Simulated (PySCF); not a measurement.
# TiH₄O₂ (+2): ligand-field states

Aim: compute the ligand-field states of TiH₄O₂ (+2).

Programs: PySCF 2.14.0, with routines of our own; each step states its level. All values are computed. Atoms count from 0.

## 1. The starting structure

7 atoms, charge 2, states of the metal's open shell are computed; geometry from: model geometry, bond lengths from ionic radii.

## 2. Ligand-field states: state-averaged CASSCF

What the job is given:

```
{"job": {"kind": "lf", "basis": {"metal": "x2c-TZVPall", "ligand": "x2c-SVPall"}, "nevpt": true}, "charge": 2, "metal": "Ti", "open_shell": "d2"}
Ti     0.000000     0.000000     0.000000
O      0.000000     0.000000     1.980000
H      0.775000     0.000000     2.555000
H     -0.775000     0.000000     2.555000
O      0.000000     0.000000    -1.980000
H      0.775000     0.000000    -2.555000
H     -0.775000     0.000000    -2.555000
```

Level: state-averaged CASSCF of the metal d shell, SC-NEVPT2 on the averaged canonical orbitals, state-interaction spin-orbit coupling.

Launch:

```console
$ OMP_NUM_THREADS=1 python lf_run.py task.json out
```

One launch serves the whole session: the jobs run in the order shown.

Log:

```text
basis functions 96, electrons 40, active (2e, 5o)
stage 1: DIIS on the effective Fock matrix, level shift 0.30
cycle   1  E = -1003.6011285456  dE = -1.004e+03  max|g| = 1.006e+00
cycle   2  E = -1004.2164140229  dE = -6.153e-01  max|g| = 2.003e-01
cycle   3  E = -1004.2362761159  dE = -1.986e-02  max|g| = 4.659e-02
cycle   4  E = -1004.2381485538  dE = -1.872e-03  max|g| = 2.075e-02
cycle   5  E = -1004.2386169727  dE = -4.684e-04  max|g| = 1.145e-02
cycle   6  E = -1004.2387312837  dE = -1.143e-04  max|g| = 6.112e-03
cycle   7  E = -1004.2387595234  dE = -2.824e-05  max|g| = 2.622e-03
cycle   8  E = -1004.2387679601  dE = -8.437e-06  max|g| = 1.179e-03
cycle   9  E = -1004.2387706422  dE = -2.682e-06  max|g| = 5.029e-04
cycle  10  E = -1004.2387713628  dE = -7.206e-07  max|g| = 2.273e-04
cycle  11  E = -1004.2387715784  dE = -2.156e-07  max|g| = 1.100e-04
cycle  12  E = -1004.2387716197  dE = -4.129e-08  max|g| = 5.064e-05
cycle  13  E = -1004.2387716270  dE = -7.275e-09  max|g| = 2.018e-05
cycle  14  E = -1004.2387716280  dE = -9.858e-10  max|g| = 7.638e-06
converged average energy = -1004.2387716280

 mult deg   label        CASSCF/cm-1   NEVPT2/cm-1
   3   1   3B3g                0.0           0.0
   3   1   3B2g                1.7           3.7
   3   1   3B1g             1853.9        1699.6
   3   1   3Ag              5664.1        3495.7
   3   1   3B1g             5709.9        3594.0
   3   1   3B2g             4192.1        4095.2
   3   1   3B3g             4255.1        4236.6
   1   1   1Ag              9845.9        7723.3
   1   1   1B3g            10831.4        9025.8
   1   1   1B2g            10961.4        9126.1
   1   2   1G              12173.0       10420.1
   3   1   3B1g            12335.7       10596.6
   3   1   3B2g            16759.5       13033.0
   1   1   1Ag             16997.8       13295.1
   1   1   1B1g            17217.9       13461.1
   1   1   1B2g            17559.2       15834.2
   1   1   1B3g            17628.3       16014.9
   1   1   1Ag             20175.8       16899.6
   3   1   3B3g            20377.1       17274.8
   1   1   1B2g            21805.4       18074.7
   1   1   1B1g            20906.1       18430.7
   1   1   1B3g            25492.1       22351.9
   1   1   1Ag             27144.0       22926.5
   1   1   1Ag             44060.3       35929.7

spin-orbit levels / cm-1
      0.00  x1  3B3g 0.51 3B2g 0.49
      3.37  x1  3B3g 0.50 3B2g 0.50
    155.70  x1  3B3g 1.00
    159.57  x1  3B2g 1.00
    315.74  x1  3B2g 0.50 3B3g 0.50
    315.78  x1  3B2g 0.51 3B3g 0.49
   1846.57  x1  3B1g 0.99
   1856.08  x1  3B1g 1.00
   1856.93  x1  3B1g 1.00
   3562.83  x1  3Ag 0.64 3B1g 0.34
   3566.39  x1  3Ag 0.70 3B1g 0.28
   3641.62  x1  3Ag 0.98
   3729.92  x1  3B1g 0.96 3B2g 0.04
   3820.35  x1  3B1g 0.62 3Ag 0.36
   3829.81  x1  3B1g 0.71 3Ag 0.28
   4223.63  x1  3B2g 0.84 3B3g 0.16
   4247.17  x1  3B2g 0.77 3B3g 0.19 3B1g 0.03
   4283.83  x1  3B2g 0.95 3B1g 0.04
   4413.22  x1  3B3g 0.98
   4439.62  x1  3B3g 0.81 3B2g 0.18
   4445.02  x1  3B3g 0.82 3B2g 0.16
   7888.28  x1  1Ag 1.00
   9181.72  x1  1B3g 0.99
   9280.80  x1  1B2g 0.99
  10582.05  x1  1G 1.00
  10582.47  x1  1G 1.00
  10756.55  x1  3B1g 1.00
  10764.37  x1  3B1g 0.99
  10767.14  x1  3B1g 0.99
  13156.95  x1  3B2g 0.89 1Ag 0.11
```

Wall time 2.7 s (1 thread of Arm Neoverse V2, shared host); peak memory 0.25 GiB.

Warnings kept with the result: strongly covalent, metal-shell active space is small for this complex; spin Hamiltonian not valid, low-lying orbital states.

Key values:

```csv
quantity,value
spin-orbit constant ζ,111 cm⁻¹
```

Powder susceptibility:

```csv
T (K),χT (cm³ K/mol),μ(eff)
2,0.048,0.62
5,0.074,0.77
10,0.099,0.89
20,0.143,1.07
30,0.188,1.23
50,0.282,1.50
75,0.413,1.82
100,0.550,2.10
150,0.801,2.53
200,0.999,2.83
250,1.151,3.03
300,1.267,3.18
```

Orbitals, density, ELF and potential are computed afterwards from the orbital file.

The spin density lies nearest to Ti0 96 %.

## 3. Ligand-field states: state-averaged CASSCF (bond angle at 170°)

What the job is given:

```
{"job": {"kind": "lf", "basis": {"metal": "x2c-TZVPall", "ligand": "x2c-SVPall"}, "nevpt": true, "reuse": true}, "charge": 2, "metal": "Ti", "open_shell": "d2"}
Ti     0.000000     0.000000     0.000000
O      0.172568     0.000000     1.972466
H      0.222683     0.775000     2.545277
H      0.222683    -0.775000     2.545277
O      0.172568     0.000000    -1.972466
H      0.222683     0.775000    -2.545277
H      0.222683    -0.775000    -2.545277
```

Method: state-averaged CASSCF of the metal d shell, SC-NEVPT2 on the averaged canonical orbitals, state-interaction spin-orbit coupling.

Log:

```text
basis functions 96, electrons 40, active (2e, 5o)
start from the orbitals of the previous structure
stage 1: DIIS on the effective Fock matrix, level shift 0.30
cycle   1  E = -991.9313728519  dE = -9.919e+02  max|g| = 4.432e+00
cycle   2  E = -1002.3146157447  dE = -1.038e+01  max|g| = 1.094e+00
cycle   3  E = -1003.8841037480  dE = -1.569e+00  max|g| = 5.214e-01
cycle   4  E = -1004.1760811735  dE = -2.920e-01  max|g| = 2.001e-01
cycle   5  E = -1004.2175551830  dE = -4.147e-02  max|g| = 1.266e-01
cycle   6  E = -1004.2331679600  dE = -1.561e-02  max|g| = 7.478e-02
cycle   7  E = -1004.2373242686  dE = -4.156e-03  max|g| = 4.054e-02
cycle   8  E = -1004.2383280533  dE = -1.004e-03  max|g| = 2.095e-02
cycle   9  E = -1004.2385747441  dE = -2.467e-04  max|g| = 1.037e-02
cycle  10  E = -1004.2386391740  dE = -6.443e-05  max|g| = 4.717e-03
cycle  11  E = -1004.2386540893  dE = -1.492e-05  max|g| = 2.092e-03
cycle  12  E = -1004.2386575866  dE = -3.497e-06  max|g| = 8.929e-04
cycle  13  E = -1004.2386583981  dE = -8.114e-07  max|g| = 3.729e-04
cycle  14  E = -1004.2386585642  dE = -1.661e-07  max|g| = 1.512e-04
cycle  15  E = -1004.2386585986  dE = -3.434e-08  max|g| = 6.154e-05
cycle  16  E = -1004.2386586046  dE = -5.980e-09  max|g| = 2.531e-05
cycle  17  E = -1004.2386586055  dE = -9.694e-10  max|g| = 1.041e-05
cycle  18  E = -1004.2386586057  dE = -1.344e-10  max|g| = 4.476e-06
converged average energy = -1004.2386586057

 mult deg   label        CASSCF/cm-1   NEVPT2/cm-1
   3   1   3B1                 0.0           0.0
   3   1   3A2                14.4          22.9
   3   1   3B2              1920.3        1762.7
   3   1   3A1              5624.1        3516.7
   3   1   3B2              5654.2        3600.5
   3   1   3A2              4283.3        4207.1
   3   1   3B1              4389.5        4384.8
   1   1   1A1              9857.6        7753.0
   1   1   1B1             10850.4        9048.6
   1   1   1A2             10998.7        9175.4
   1   2   1G              12209.9       10463.9
   3   1   3B2             12412.0       10688.5
   3   1   3A2             16717.5       13034.2
   1   1   1A1             16995.3       13318.5
   1   1   1B2             17217.0       13474.5
   1   1   1A2             17633.4       15900.3
   1   1   1B1             17726.5       16122.0
   1   1   1A1             20174.9       16907.1
   3   1   3B1             20513.8       17451.2
   1   1   1A2             21764.4       18098.6
   1   1   1B2             20975.5       18559.7
   1   1   1B1             25635.5       22540.8
   1   1   1A1             27180.0       23073.2
   1   1   1A1             44110.5       36041.7

spin-orbit levels / cm-1
      0.00  x1  3B1 0.54 3A2 0.46
      3.61  x1  3B1 0.53 3A2 0.47
    145.33  x1  3B1 1.00
    168.35  x1  3A2 1.00
    314.11  x1  3A2 0.53 3B1 0.47
    314.27  x1  3A2 0.54 3B1 0.46
   1900.01  x1  3B2 0.99
   1909.22  x1  3B2 1.00
   1910.02  x1  3B2 1.00
   3570.64  x1  3A1 0.62 3B2 0.36
   3574.74  x1  3A1 0.68 3B2 0.31
   3654.43  x1  3A1 0.98
   3729.64  x1  3B2 0.97 3A2 0.03
   3823.10  x1  3B2 0.61 3A1 0.38
   3830.31  x1  3B2 0.69 3A1 0.31
   4329.50  x1  3A2 0.87 3B1 0.12
   4351.16  x1  3A2 0.83 3B1 0.14
   4381.73  x1  3A2 0.96 3B2 0.03
   4549.09  x1  3B1 0.98
   4571.07  x1  3B1 0.86 3A2 0.13
   4576.71  x1  3B1 0.86 3A2 0.12
   7907.85  x1  1A1 1.00
   9194.71  x1  1B1 0.99
   9320.20  x1  1A2 0.99
  10615.58  x1  1G 1.00
  10615.98  x1  1G 1.00
  10838.04  x1  3B2 1.00
  10845.50  x1  3B2 0.99
  10848.45  x1  3B2 0.99
  13150.43  x1  3A2 0.90 1A1 0.10
```

It took 1.8 s on 1 thread of Arm Neoverse V2, shared host; peak memory 0.25 GiB.

Warnings kept with the result: strongly covalent, metal-shell active space is small for this complex; spin Hamiltonian not valid, low-lying orbital states.

Key values:

```csv
quantity,value
spin-orbit constant ζ,111 cm⁻¹
```

Powder susceptibility:

```csv
T (K),χT (cm³ K/mol),μ(eff)
2,0.043,0.58
20,0.140,1.06
100,0.550,2.10
300,1.262,3.18
```

## 4. Ligand-field states: state-averaged CASSCF (bond angle at 160°)

What the job is given:

```
{"job": {"kind": "lf", "basis": {"metal": "x2c-TZVPall", "ligand": "x2c-SVPall"}, "nevpt": true, "reuse": true}, "charge": 2, "metal": "Ti", "open_shell": "d2"}
Ti     0.000000     0.000000     0.000000
O      0.343823     0.000000     1.949919
H      0.443671     0.775000     2.516184
H      0.443671    -0.775000     2.516184
O      0.343823     0.000000    -1.949919
H      0.443671     0.775000    -2.516184
H      0.443671    -0.775000    -2.516184
```

Level: state-averaged CASSCF of the metal d shell, SC-NEVPT2 on the averaged canonical orbitals, state-interaction spin-orbit coupling.

Log:

```text
basis functions 96, electrons 40, active (2e, 5o)
start from the orbitals of the previous structure
stage 1: DIIS on the effective Fock matrix, level shift 0.30
cycle   1  E = -1003.7579643300  dE = -1.004e+03  max|g| = 1.268e+00
cycle   2  E = -1004.1970419227  dE = -4.391e-01  max|g| = 3.204e-01
cycle   3  E = -1004.2329735127  dE = -3.593e-02  max|g| = 8.063e-02
cycle   4  E = -1004.2373966114  dE = -4.423e-03  max|g| = 3.565e-02
cycle   5  E = -1004.2380890007  dE = -6.924e-04  max|g| = 1.706e-02
cycle   6  E = -1004.2382334072  dE = -1.444e-04  max|g| = 7.918e-03
cycle   7  E = -1004.2382648607  dE = -3.145e-05  max|g| = 3.590e-03
cycle   8  E = -1004.2382721812  dE = -7.320e-06  max|g| = 1.458e-03
cycle   9  E = -1004.2382735350  dE = -1.354e-06  max|g| = 5.989e-04
cycle  10  E = -1004.2382738276  dE = -2.926e-07  max|g| = 2.297e-04
cycle  11  E = -1004.2382738924  dE = -6.486e-08  max|g| = 9.775e-05
cycle  12  E = -1004.2382739049  dE = -1.246e-08  max|g| = 4.988e-05
cycle  13  E = -1004.2382739077  dE = -2.759e-09  max|g| = 2.527e-05
cycle  14  E = -1004.2382739083  dE = -6.085e-10  max|g| = 1.283e-05
cycle  15  E = -1004.2382739084  dE = -1.237e-10  max|g| = 6.185e-06
converged average energy = -1004.2382739084

 mult deg   label        CASSCF/cm-1   NEVPT2/cm-1
   3   1   3B1                 0.0           0.0
   3   1   3A2                54.9          82.7
   3   1   3B2              2117.7        1941.6
   3   1   3A1              5512.8        3579.8
   3   1   3B2              5497.5        3626.6
   3   1   3A2              4556.2        4530.0
   3   1   3B1              4794.0        4819.9
   1   1   1A1              9893.7        7837.9
   1   1   1B1             10905.1        9111.9
   1   1   1A2             11113.7        9321.0
   1   1   1B2             12325.6       10591.9
   1   1   1A1             12326.8       10593.6
   3   1   3B2             12642.4       10959.6
   3   1   3A2             16606.9       13046.6
   1   1   1A1             16988.5       13394.7
   1   1   1B2             17210.0       13525.0
   1   1   1A2             17849.9       16078.5
   1   1   1B1             18027.1       16441.9
   1   1   1A1             20161.2       16912.3
   3   1   3B1             20912.3       17964.5
   1   1   1A2             21663.2       18192.0
   1   1   1B2             21191.5       18928.7
   1   1   1B1             26053.0       23090.2
   1   1   1A1             27310.8       23512.9
   1   1   1A1             44277.2       36381.2

spin-orbit levels / cm-1
      0.00  x1  3B1 0.63 3A2 0.37
      4.26  x1  3B1 0.63 3A2 0.37
    117.27  x1  3B1 1.00
    200.05  x1  3A2 1.00
    317.61  x1  3A2 0.63 3B1 0.37
    318.15  x1  3A2 0.63 3B1 0.37
   2052.72  x1  3B2 0.99
   2061.05  x1  3B2 1.00
   2061.76  x1  3B2 1.00
   3595.74  x1  3A1 0.56 3B2 0.43
   3600.97  x1  3A1 0.61 3B2 0.38
   3693.50  x1  3A1 0.99
   3733.71  x1  3B2 0.98
   3837.79  x1  3B2 0.55 3A1 0.44
   3841.16  x1  3B2 0.62 3A1 0.38
   4632.61  x1  3A2 0.93 3B1 0.06
   4649.75  x1  3A2 0.92 3B1 0.07
   4670.32  x1  3A2 0.98
   4952.30  x1  3B1 0.99
   4967.27  x1  3B1 0.93 3A2 0.06
   4972.16  x1  3B1 0.93 3A2 0.06
   7965.49  x1  1A1 1.00
   9231.23  x1  1B1 0.99
   9438.88  x1  1A2 0.99
  10715.95  x1  1B2 1.00
  10717.65  x1  1A1 1.00
  11080.89  x1  3B2 1.00
  11087.45  x1  3B2 1.00
  11090.85  x1  3B2 0.99
  13140.93  x1  3A2 0.95 1B2 0.05
```

Run time: 1.7 s. Hardware: 1 thread of Arm Neoverse V2, shared host; peak memory 0.25 GiB.

Warnings kept with the result: strongly covalent, metal-shell active space is small for this complex; spin Hamiltonian not valid, low-lying orbital states.

From this job:

```csv
quantity,value
spin-orbit constant ζ,111 cm⁻¹
```

Powder susceptibility:

```csv
T (K),χT (cm³ K/mol),μ(eff)
2,0.028,0.48
20,0.135,1.04
100,0.562,2.12
300,1.246,3.16
```

(Continued in part 2 of 2.)
